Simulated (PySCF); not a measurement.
# CH7NPSi+: runs on many settings, part 2 of 2

PySCF 2.14.0. Atoms count from 0.

## (5) TDDFT and polarisability: HCTH407/IGLO-II

The job: settings as JSON, then the geometry in Å.

```
{"job": {"kind": "uv", "xc": "HCTH407", "basis": "IGLO-II", "nstates": 12, "ntriplets": 5, "tda": false, "scf": {"level_shift": 0.9, "max_cycle": 73}}, "charge": 1, "multiplicity": 1}
C     -2.226759     0.867172     0.077562
N     -1.063892     0.423482    -0.085738
Si    -0.123545    -0.965497     0.192384
P      1.848211    -0.007129    -0.736364
H     -3.044261     0.315320     0.539389
H     -2.449458     1.875378    -0.261350
H      0.286948    -1.223878     1.564901
H     -0.354573    -2.095387    -0.695689
H      3.011325    -0.745342    -0.781870
H      2.330400     1.146297    -0.157718
H      1.791028     0.412254    -2.047236
```

Level: TDDFT HCTH407/IGLO-II, vertical, gas phase, core orbitals frozen in the response.

Output (excerpt; [...] marks lines left out):

```text
final grid: 83656 points
cycle   1  E = -727.5198276047  dE =  5.473e-01  |g| = 7.434e-01  |ddm| = 2.451e+00
cycle   2  E = -727.6644708801  dE = -1.446e-01  |g| = 3.227e-01  |ddm| = 5.408e-01
cycle   3  E = -727.6888575288  dE = -2.439e-02  |g| = 1.088e-01  |ddm| = 2.266e-01
cycle   4  E = -727.6933857311  dE = -4.528e-03  |g| = 5.453e-02  |ddm| = 1.272e-01
cycle   5  E = -727.6948600146  dE = -1.474e-03  |g| = 3.278e-02  |ddm| = 7.340e-02
cycle   6  E = -727.6954614487  dE = -6.014e-04  |g| = 2.171e-02  |ddm| = 4.621e-02
cycle   7  E = -727.6957344306  dE = -2.730e-04  |g| = 1.460e-02  |ddm| = 2.977e-02
cycle   8  E = -727.6958646116  dE = -1.302e-04  |g| = 1.067e-02  |ddm| = 2.023e-02
cycle   9  E = -727.6959342312  dE = -6.962e-05  |g| = 7.966e-03  |ddm| = 1.442e-02
cycle  10  E = -727.6959728278  dE = -3.860e-05  |g| = 6.119e-03  |ddm| = 1.040e-02
[... 20 cycles left out ...]
cycle  31  E = -727.6960323427  dE = -8.209e-09  |g| = 1.466e-04  |ddm| = 1.414e-04
cycle  32  E = -727.6960323485  dE = -5.825e-09  |g| = 1.232e-04  |ddm| = 1.182e-04
cycle  33  E = -727.6960323526  dE = -4.146e-09  |g| = 1.023e-04  |ddm| = 9.950e-05
cycle  34  E = -727.6960323555  dE = -2.879e-09  |g| = 8.585e-05  |ddm| = 8.346e-05
cycle  35  E = -727.6960323575  dE = -2.008e-09  |g| = 7.244e-05  |ddm| = 7.014e-05
cycle  36  E = -727.6960323589  dE = -1.424e-09  |g| = 6.085e-05  |ddm| = 5.888e-05
cycle  37  E = -727.6960323599  dE = -1.007e-09  |g| = 5.096e-05  |ddm| = 4.950e-05
cycle  38  E = -727.6960323607  dE = -7.090e-10  |g| = 4.271e-05  |ddm| = 4.160e-05
cycle  39  E = -727.6960323612  dE = -5.032e-10  |g| = 3.610e-05  |ddm| = 3.515e-05
cycle  40  E = -727.6960323615  dE = -3.502e-10  |g| = 3.036e-05  |ddm| = 2.961e-05
level shift removed, Fock matrix diagonalised once more
converged SCF energy = -727.6960323615

Static polarisability (au): isotropic 64.212, principal 45.571 60.987 86.077

Singlet excitations
state   eV       nm        f      main configurations
  1   3.7453    331.0   0.00049   H->L 1.00
  2   4.1943    295.6   0.00973   H->L+1 0.98
  3   4.8460    255.8   0.00142   H->L+2 1.00
  4   5.3521    231.7   0.07954   H->L+3 0.96
  5   6.0380    205.3   0.00861   H->L+4 0.95
  6   6.4023    193.7   0.00724   H->L+5 0.74, H->L+6 0.22
  7   6.6338    186.9   0.05171   H->L+6 0.72, H->L+5 0.15
  8   6.7164    184.6   0.00006   H-1->L+1 1.00
  9   7.1659    173.0   0.24734   H-1->L 0.57, H-1->L+2 0.16, H-3->L 0.12
 10   7.2352    171.4   0.00390   H-2->L 0.98
 11   7.4289    166.9   0.03552   H-1->L+2 0.72, H-3->L 0.23
 12   7.6473    162.1   0.00010   H-1->L+3 0.99

Triplet excitations (Tamm-Dancoff, eV): 3.2891 3.9264 4.7109 4.8286 5.0909
```

It took 26 s on 1 thread of Arm Neoverse V2, shared host; peak memory 0.46 GiB.

Despite a large level shift, the SCF converged in 40 cycles.

In short: HOMO -10.54 eV, LUMO -6.97 eV; lowest singlet 3.75 eV.

## (6) J couplings: wB97X-D/pcSseg-1

Settings changed since step 5:

```diff
@@ -1,2 +1,2 @@
-{"job": {"kind": "uv", "xc": "HCTH407", "basis": "IGLO-II", "nstates": 12, "ntriplets": 5, "tda": false, "scf": {"level_shift": 0.9, "max_cycle": 73}}, "charge": 1, "multiplicity": 1}
+{"job": {"kind": "j", "xc": "wB97X-D", "basis": "pcSseg-1", "scf": {"guess": "atom"}}, "charge": 1, "multiplicity": 1}
 C     -2.226759     0.867172     0.077562
```

With the program's defaults for keys left out, this is: wB97X-D/pcSseg-1 indirect spin-spin coupling, non-relativistic, gas phase.

Output:

```text
final grid: 83656 points
cycle   1  E = -727.4089327222  dE =  1.153e+00  |g| = 7.965e-01  |ddm| = 2.961e+00
cycle   2  E = -727.3542066010  dE =  5.473e-02  |g| = 9.398e-01  |ddm| = 1.296e+00
cycle   3  E = -727.5505959897  dE = -1.964e-01  |g| = 9.337e-02  |ddm| = 7.810e-01
cycle   4  E = -727.5523724052  dE = -1.776e-03  |g| = 4.252e-02  |ddm| = 8.950e-02
cycle   5  E = -727.5528091332  dE = -4.367e-04  |g| = 3.353e-03  |ddm| = 3.674e-02
cycle   6  E = -727.5528143325  dE = -5.199e-06  |g| = 9.001e-04  |ddm| = 7.513e-03
cycle   7  E = -727.5528147576  dE = -4.250e-07  |g| = 3.024e-04  |ddm| = 2.384e-03
cycle   8  E = -727.5528147981  dE = -4.050e-08  |g| = 8.051e-05  |ddm| = 7.718e-04
cycle   9  E = -727.5528148031  dE = -5.063e-09  |g| = 1.691e-05  |ddm| = 3.251e-04
cycle  10  E = -727.5528148035  dE = -3.477e-10  |g| = 4.287e-06  |ddm| = 8.581e-05
converged SCF energy = -727.5528148035

Indirect spin-spin couplings (Hz)
  i      j    bonds     total        FC       PSO       DSO        SD
  0 C    1 N    1    -25.618   -32.838     8.628    -0.061    -1.347
  0 C    2 Si   2     -3.293    -3.190     0.035     0.084    -0.222
  0 C    3 P    3     10.968    10.968     0.182    -0.102    -0.080
  0 C    4 H    1    160.520   160.604    -0.687     0.603         -
  0 C    5 H    1    168.271   168.317    -0.630     0.584         -
  0 C    6 H    3      1.963     2.162     0.127    -0.326         -
  0 C    7 H    3      2.111     2.307     0.131    -0.327         -
  0 C    8 H    4      1.204     1.380     0.202    -0.378         -
  0 C    9 H    4     -0.276    -0.209     0.120    -0.187         -
  0 C   10 H    4     -0.279    -0.211     0.120    -0.188         -
  1 N    2 Si   1     19.198    22.892    -3.738     0.041     0.003
  1 N    3 P    2    -44.083   -43.899     0.149    -0.020    -0.313
  1 N    4 H    2      3.536     2.548     0.997     0.250    -0.259
  1 N    5 H    2     -7.430    -8.630     1.224     0.202    -0.226
  1 N    6 H    2     -0.082    -0.343     0.053     0.146     0.063
  1 N    7 H    2     -0.122    -0.383     0.054     0.142     0.064
  1 N    8 H    3     -8.784    -8.938    -0.010     0.169    -0.005
  1 N    9 H    3      0.668     0.667     0.038    -0.014    -0.023
  1 N   10 H    3      0.651     0.652     0.040    -0.015    -0.025
  2 Si   3 P    1    -72.835   -68.171     1.685    -0.068    -6.281
  2 Si   4 H    3     -7.254    -7.085    -0.217     0.138    -0.089
  2 Si   5 H    3    -18.561   -18.453    -0.410     0.370    -0.068
  2 Si   6 H    1   -262.531  -262.675     1.232    -0.233    -0.854
  2 Si   7 H    1   -262.618  -262.753     1.228    -0.234    -0.860
  2 Si   8 H    2     -6.243    -6.391    -0.083     0.232    -0.001
  2 Si   9 H    2     -0.007    -0.105    -0.121     0.226    -0.007
  2 Si  10 H    2     -0.052    -0.149    -0.120     0.225    -0.007
  3 P    4 H    4     10.834    10.869     0.359    -0.424     0.030
  3 P    5 H    4      2.032     2.116     0.257    -0.228    -0.113
  3 P    6 H    2     42.710    42.701     0.044    -0.163     0.127
  3 P    7 H    2     41.716    41.711     0.044    -0.163     0.124
  3 P    8 H    1    323.010   319.502     2.530     0.238     0.740
  3 P    9 H    1    365.804   362.506     2.279     0.260     0.759
  3 P   10 H    1    366.689   363.386     2.277     0.260     0.765
  4 H    5 H    2     13.432    13.611     3.329    -3.507         -
  4 H    6 H    4     -0.582    -0.333     0.314    -0.563         -
  4 H    7 H    4     -0.728    -0.473     0.329    -0.584         -
  4 H    8 H    5      0.667     1.180     0.686    -1.198         -
  4 H    9 H    5     -0.374    -0.100     0.673    -0.947         -
  4 H   10 H    5     -0.374    -0.098     0.678    -0.955         -
  5 H    6 H    4     -0.342     0.097     1.031    -1.470         -
  5 H    7 H    4     -0.486    -0.051     1.027    -1.461         -
  5 H    8 H    5     -0.542    -0.020     0.647    -1.169         -
  6 H    7 H    2     10.684    12.294     1.199    -2.809         -
  6 H    8 H    3     -1.194    -0.885     0.281    -0.590         -
  6 H    9 H    3     -1.134    -0.883     0.239    -0.490         -
  6 H   10 H    3      6.923     8.119     0.971    -2.166         -
  7 H    8 H    3     -1.232    -0.923     0.281    -0.589         -
  7 H    9 H    3      7.039     8.234     0.971    -2.167         -
  7 H   10 H    3     -1.083    -0.838     0.234    -0.479         -
  8 H    9 H    2    -10.185    -9.282     1.145    -2.048         -
  8 H   10 H    2    -10.157    -9.255     1.144    -2.046         -
  9 H   10 H    2    -11.265   -10.413     1.101    -1.953         -
```

It took 15 s on 1 thread of Arm Neoverse V2, shared host; peak memory 0.6 GiB.

This basis has no tight s functions, so the Fermi-contact terms are rough.

Couplings of 1 Hz or more, nine at most for each number of bonds, with means over like pairs (isotopes 13C, 1H, 15N, 31P, 29Si):

```csv
pair,bonds,J (Hz),Fermi contact (Hz),dihedral (°)
P3–H8,1,351.8,348.5,–
Si2–H6,1,-262.6,-262.7,–
C0–H5,1,168.3,168.3,–
C0–H4,1,160.5,160.6,–
Si2–P3,1,-72.8,-68.2,–
C0–N1,1,-25.6,-32.8,–
N1–Si2,1,19.2,22.9,–
N1–P3,2,-44.1,-43.9,–
P3–H6,2,42.2,42.2,–
H4–H5,2,13.4,13.6,–
H6–H7,2,10.7,12.3,–
H8–H9,2,-10.5,-9.7,–
N1–H5,2,-7.4,-8.6,–
N1–H4,2,3.5,2.5,–
C0–Si2,2,-3.3,-3.2,–
Si2–H8,2,-2.1,-2.2,–
Si2–H5,3,-18.6,-18.5,-180
C0–P3,3,11.0,11.0,-179
Si2–H4,3,-7.3,-7.1,0
N1–H8,3,-2.5,-2.5,–
C0–H6,3,2.0,2.2,-74
H6–H8,3,1.6,2.1,–
P3–H4,4,10.8,10.9,–
P3–H5,4,2.0,2.1,–
```

The spin-dipole term was solved for some atoms only; pairs without it lack that part.

Quadrupole couplings from the field gradients of the same density:

```csv
atom,isotope,eQq/h (MHz),η
N1,14N,-4.637,0.42
```

Joined with the shifts from before (BP86/6-31G*, unscaled), the couplings predict the line list below for 400 MHz.

1H NMR δ 9.22 (m, 1H), 9.13 (m, 1H), 7.00 (dq, J = 42.2, 1.6 Hz, 2H), 4.25 (dt, J = 351.8, 1.6 Hz, 3H). The letters are first-order; like nuclei with unlike couplings give more lines.

## (7) Run by run: electronic excitations

Excitations and ground-state properties, with basis size and wall time:

```csv
run,lowest singlet (eV),brightest (eV),f,gap (eV),α (Å³),functions,time
HF/aug-pcSseg-1 in tetrahydrofuran,4.47,7.86,0.571,11.74,11.71,181,10 s
PBE0/cc-pVTZ in chloroform,3.84,3.84,0.000,5.88,12.00,226,16 s
HCTH407/IGLO-II,3.75,7.17,0.247,3.56,9.52,156,26 s
```

## (8) What came out

What follows sums up all 2 parts.

```
                                                            quantity                        value
                                    lowest singlet (HF/aug-pcSseg-1)  4.47 eV (277 nm), f = 0.000
                            brightest single state of those computed  state 3, 7.86 eV, f = 0.571
                                                      lowest triplet                      3.91 eV
                                13C shifts against TMS (BP86/6-31G*)                    177.1 ppm
1H shifts against TMS (BP86/6-31G*, means over atoms taken as alike)   9.22, 9.13, 7.00, 4.25 ppm
                                15N shifts against NH3 (BP86/6-31G*)                    299.4 ppm
                               29Si shifts against TMS (BP86/6-31G*)                     12.1 ppm
                                31P shifts against PH3 (BP86/6-31G*)                     84.4 ppm
                    largest coupling of the table (wB97X-D/pcSseg-1)      1J(P,H) P3–H8, 351.8 Hz
                                         range of the lowest singlet              3.75 to 4.47 eV
```

**Reading.** Single values in the summary come from the first run of each kind that ended normally (HF/aug-pcSseg-1; BP86/6-31G*; wB97X-D/pcSseg-1), which need not be the best level. The lowest singlet, at 4.47 eV, is HOMO→LUMO+9 0.28, HOMO→LUMO+7 0.22 and is dark; of the 25 states computed, the strongest absorption comes from states 22 to 24 together at 10.58 eV. The lowest triplet lies 0.56 eV below the lowest singlet (triplets in Tamm-Dancoff, singlets in full TDDFT). At BP86/6-31G*: The widest tensor belongs to N1: span 621 ppm, with a paramagnetic part of -363 ppm. By nearest atom (BP86/6-31G*), the HOMO sits on N1 61 %; H4, H5 about 10 % each and the LUMO on C0 40 %; N1 27 %. In the run at wB97X-D/pcSseg-1, the largest coupling of the table is P3–H8 (mean over like pairs), 351.8 Hz, of which the Fermi-contact term gives 348.5 Hz. Couplings across rotatable bonds belong to this one conformer; where others are populated, the observed values are averages. The lowest singlet runs from 3.75 eV (HCTH407/IGLO-II) to 4.47 eV (HF/aug-pcSseg-1 in tetrahydrofuran), while the orbital gap spans 3.56 to 11.74 eV. The lowest state need not be the same one in every run. The runs solved for a few states only, so the brightest column depends on that window. Couplings from bases without tight functions are rough.
